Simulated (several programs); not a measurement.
## Many methods on one cell: PtOS (Janus 2H monolayer)

A free-standing Janus 2H monolayer of PtOS, relaxed with r2SCAN in the unnamed code, was computed with several methods. The sheet's in-plane cell has a = 3.342 Å, b = 3.342 Å (γ = 120.0°), and its outermost atoms lie 2.39 Å apart along the normal. Around Pt lie 3 S at 2.25 Å and 3 O at 2.29 Å; around O lie 3 Pt at 2.29 Å and 1 S at 2.39 Å; around S lie 3 Pt at 2.25 Å and 1 O at 2.39 Å. No spin polarisation. The prototype was imposed, so other structures may be more stable.

```yaml
crystal:
  lattice:
    - [3.34191, 0.00000, 0.00000]
    - [-1.67095, 2.89418, 0.00000]
    - [0.00000, 0.00000, 29.50338]
  atoms:
    - { symbol: Pt, position: [0.33333, 0.66667, 0.30432] }
    - { symbol: O, position: [0.66667, 0.33333, 0.34592] }
    - { symbol: S, position: [0.66667, 0.33333, 0.26491] }
```
Two periodic directions, a and b.

Gaps and times are for a single point on this cell. Times are rough, from shared hosts (AMD EPYC 7R13 Processor; Arm Neoverse V1; NVIDIA H100 80GB HBM3), and each method has its own mesh and cell size. PM6 (MOPAC), PM7 (MOPAC), GFN1-xTB (tblite), GFN2-xTB (tblite) treat a cluster of cells at its zone centre, which samples few k points: where these miss a band edge, the gap comes out too large for that reason alone. Gaps from k meshes are read at a limited set of points (mesh, symmetry points, PBE's band edges), so each method's own least gap may be somewhat smaller. xTB and the PM methods were fitted mostly to molecules, and can miss a solid's gap by electronvolts. Minimal bases can be far off for gaps. Times of the plane-wave ladder aren't listed, since it ran on unlike processors and cards. GLLB-SC's gap includes the derivative discontinuity. d marks a direct gap, i an indirect one (no mark: not told apart), a dash a value that wasn't computed or didn't pass its checks.

```
                              method              kind  gap (eV)  atoms computed  processor time
                   GFN1-xTB (tblite)     tight binding      0.73         cluster               –
                   GFN2-xTB (tblite)     tight binding      0.86         cluster               –
                         PM6 (MOPAC)    semi-empirical      4.31         cluster               –
light PBE (260 eV and a coarse mesh)  light plane-wave    0.55 i               3             5 s
                                 LDA         semilocal    0.47 i               3               –
                                 PBE         semilocal    0.52 i               3               –
              PBE/single zeta (GPAW)       small basis    0.26 i               3               –
                             PBE+SOC         semilocal    0.33 i               3               –
                              r2SCAN         semilocal    0.66 i               3               –
                             r2SCANh            hybrid    1.24 i               3               –
                         PM7 (MOPAC)    semi-empirical      4.03         cluster               –
                                PBE0            hybrid    2.08 i               3               –
                               HSE06            hybrid    1.36 i               3               –
                             r2SCAN0            hybrid    2.20 i               3               –
                           HSE06+SOC            hybrid    1.17 i               3               –
                      GLLB-SC (GPAW)   model potential      1.19               3               –
```

Against HSE06 (1.36 eV) and with closed or daggered gaps left aside, the nearest gap at the points sampled is that of r2SCANh (-0.12 eV) and the farthest that of PM6 (MOPAC) (+2.95 eV). HSE06 is only a yardstick of convenience, and nearness to it can be luck.

Only the rows marked +SOC include spin-orbit coupling.
